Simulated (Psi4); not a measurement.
# GaBr (SMILES [Ga][Br]): N12-SX/6-31G(d,p) (Cartesian functions)

What is the electrostatic solvation energy at fixed shape (ddCOSMO, chloroform) of GaBr at N12-SX/6-31G** (Cartesian functions)? 

The results are computed with Psi4 1.11.

8 further runs of the same task are left out: 5 that didn't finish, 3 set aside as unsound or not needed.

## 1. The structure to begin with

GaBr has 2 atoms, charge 0, and is taken as a singlet. As SMILES, `[Ga][Br]`. The shape comes from GFN2-xTB, which is rough for such elements, and wasn't checked as a minimum.

Bond lengths: Ga1–Br2 2.402 Å.

## 2. A single-point energy at N12-SX/6-31G(d,p) (Cartesian functions)

File brga.json:

```json
{
  "schema_name": "qcschema_input",
  "schema_version": 1,
  "molecule": {
    "schema_name": "qcschema_molecule",
    "schema_version": 2,
    "symbols": ["Ga", "Br"],
    "geometry": [0.0, 0.0, 0.0, 0.0, 0.0, 4.53902767],
    "molecular_charge": 0,
    "molecular_multiplicity": 1,
    "fix_symmetry": "c1"
  },
  "driver": "energy",
  "model": {
    "method": "n12-sx",
    "basis": "6-31G**"
  },
  "keywords": {
    "reference": "rks",
    "scf_type": "pk"
  }
}
```

Run with:

```sh
$ psi4 --qcschema brga.json -n 1 --memory 1600MB
```

stdout:

```text
[...]
  Running in c1 symmetry.
[...]
  Nuclear repulsion =  239.037978810118148
[...]
  Multiplicity = 1
[...]
  Nalpha       = 33
  Nbeta        = 33
[...]
    Number of basis functions: 70
[...]
   @RKS iter   1: -4493.25454326421004   -2.81120e+00   4.86470e-02 ADIIS/DIIS
[...]
   @RKS iter  10: -4495.34771277838445   -3.67709e-09   2.38935e-07 DIIS
[...]
    Orbital Energies [Eh]
    ---------------------
    Doubly Occupied:
       1A   -483.971988     2A   -373.545123     3A    -62.259776
       4A    -56.213566     5A    -56.212641     6A    -56.212641
       7A    -45.782358     8A    -40.661494     9A    -40.661494
      10A    -40.660048    11A     -8.565973    12A     -6.431580
      13A     -6.427787    14A     -6.427787    15A     -5.480202
      16A     -3.800050    17A     -3.800050    18A     -3.795217
      19A     -2.515396    20A     -2.514118    21A     -2.514118
      22A     -2.511010    23A     -2.510988    24A     -0.831145
      25A     -0.831134    26A     -0.831046    27A     -0.827315
      28A     -0.827315    29A     -0.735363    30A     -0.394925
      31A     -0.279324    32A     -0.279324    33A     -0.252465
[...]
  @RKS Final Energy: -4495.34771277838445
   => Energetics <=
    Nuclear Repulsion Energy =            239.0379788101181475
    One-Electron Energy =               -6735.6999724249362771
    Two-Electron Energy =                2124.4349012652501187
    DFT Exchange-Correlation Energy =    -123.1206204288162098
    Empirical Dispersion Energy =           0.0000000000000000
    VV10 Nonlocal Energy =                  0.0000000000000000
    Total Energy =                      -4495.3477127783844480
[...]
 Multipole Moments:
 ------------------------------------------------------------------------------------
     Multipole            Electronic (a.u.)      Nuclear  (a.u.)        Total (a.u.)
 ------------------------------------------------------------------------------------
 L = 1.  Multiply by 2.5417464519 to convert [e a0] to [Debye]
 Dipole X            :          0.0000000            0.0000000            0.0000000
 Dipole Y            :          0.0000000            0.0000000            0.0000000
 Dipole Z            :         -0.0229651           -1.0461038           -1.0690688
 Magnitude           :                                                    1.0690688
[...]
```

The result, in JSON:

```text
{
 "driver": "energy",
 "model": {
  "method": "n12-sx",
  "basis": "6-31G**"
 },
 "success": true,
 "return_result": -4495.347712778384,
 "properties": {
  "calcinfo_nbasis": 70,
  "calcinfo_nmo": 70,
  "calcinfo_nalpha": 33,
  "calcinfo_nbeta": 33,
  "calcinfo_natom": 2,
  "nuclear_repulsion_energy": 239.03797881011815,
  "return_energy": -4495.347712778384,
  "scf_one_electron_energy": -6735.699972424936,
  "scf_two_electron_energy": 2124.43490126525,
  "scf_xc_energy": -123.12062042881621,
  "scf_dipole_moment": [1.1853055651311208e-11, 6.857225503402539e-12, -1.0690688350812232],
  "scf_total_energy": -4495.347712778384,
  "scf_iterations": 10
 }
}
```

Wall time 3.6 s (1 thread of AMD EPYC 9R45 (Zen 5), shared host); peak memory 0.34 GiB.

## 3. The energy at N12-SX/6-31G(d,p) (Cartesian functions, ddCOSMO chloroform)

File job.in:

```
memory 1.6 GB

molecule mol {
  0 1
  Ga     0.00000000     0.00000000     0.00000000
  Br     0.00000000     0.00000000     4.53902767
  units au
  symmetry c1
}

set reference rks
set scf_type pk
set ddx true
set ddx_model cosmo
set ddx_solvent chloroform
set ddx_radii_set uff

e, wfn = energy('n12-sx/6-31G**', return_wfn=True)
```

Run with:

```sh
$ psi4 -i job.in -o job.out -n 1
```

job.out:

```text
[...]
  Running in c1 symmetry.
[...]
  Nuclear repulsion =  239.037978810118148
[...]
  Multiplicity = 1
[...]
  Nalpha       = 33
  Nbeta        = 33
[...]
    Number of basis functions: 70
[...]
   @RKS iter   1: -4493.25565327285403   -2.81233e+00   4.86428e-02 DIIS/ADIIS
[...]
   @RKS iter   9: -4495.35247007106045   -1.62845e-08   6.68570e-07 DIIS
[...]
    Orbital Energies [Eh]
    ---------------------
    Doubly Occupied:
       1A   -483.973945     2A   -373.538843     3A    -62.261865
       4A    -56.215575     5A    -56.214728     6A    -56.214728
       7A    -45.775984     8A    -40.655097     9A    -40.655097
      10A    -40.653786    11A     -8.568138    12A     -6.433620
      13A     -6.430044    14A     -6.430044    15A     -5.473881
      16A     -3.793514    17A     -3.793514    18A     -3.789211
      19A     -2.517469    20A     -2.516245    21A     -2.516245
      22A     -2.513325    23A     -2.513303    24A     -0.825494
      25A     -0.824449    26A     -0.824442    27A     -0.821135
      28A     -0.821135    29A     -0.738381    30A     -0.392621
      31A     -0.284058    32A     -0.284058    33A     -0.248768
[...]
  @RKS Final Energy: -4495.35247007106045
   => Energetics <=
    Nuclear Repulsion Energy =            239.0379788101181475
    One-Electron Energy =               -6735.8052097230856816
    Two-Electron Energy =                2124.5460619836153455
    DFT Exchange-Correlation Energy =    -123.1255347525816859
    Empirical Dispersion Energy =           0.0000000000000000
    VV10 Nonlocal Energy =                  0.0000000000000000
    DD Solvation Energy =                 -0.0057663891259166
    Total Energy =                      -4495.3524700710604520
[...]
 Multipole Moments:
 ------------------------------------------------------------------------------------
     Multipole            Electronic (a.u.)      Nuclear  (a.u.)        Total (a.u.)
 ------------------------------------------------------------------------------------
 L = 1.  Multiply by 2.5417464519 to convert [e a0] to [Debye]
 Dipole X            :         -0.0000000            0.0000000           -0.0000000
 Dipole Y            :         -0.0000000            0.0000000           -0.0000000
 Dipole Z            :         -0.3731643           -1.0461038           -1.4192681
 Magnitude           :                                                    1.4192681
[...]
```

It took 5.1 s on 1 thread of AMD EPYC 9R45 (Zen 5), shared host; peak memory 0.35 GiB.

## 4. Results

At N12-SX/6-31G** (Cartesian functions):

| quantity | value |
| --- | --- |
| gas phase: total energy | -4495.34771 Eh |
| gas phase: dipole moment | 2.72 D |
| gas phase: HOMO energy | -6.87 eV |
| gas phase: LUMO energy | -2.08 eV |
| gas phase: HOMO–LUMO gap | 4.79 eV |
| ddCOSMO, chloroform: total energy | -4495.35247 Eh |
| ddCOSMO, chloroform: dipole moment | 3.61 D |
| ddCOSMO, chloroform: HOMO energy | -6.77 eV |
| ddCOSMO, chloroform: LUMO energy | -1.77 eV |
| ddCOSMO, chloroform: HOMO–LUMO gap | 5.00 eV |
| ddCOSMO, chloroform: solvent term in the energy | -15.1 kJ/mol |
| energy change from gas to solvent at fixed shape | -0.129 eV |

What this shows: The solvent model (ddCOSMO, chloroform) lowers the energy by 0.13 eV (−12.5 kJ/mol) at the same shape. It holds the electrostatic part alone, without cavity or dispersion terms.
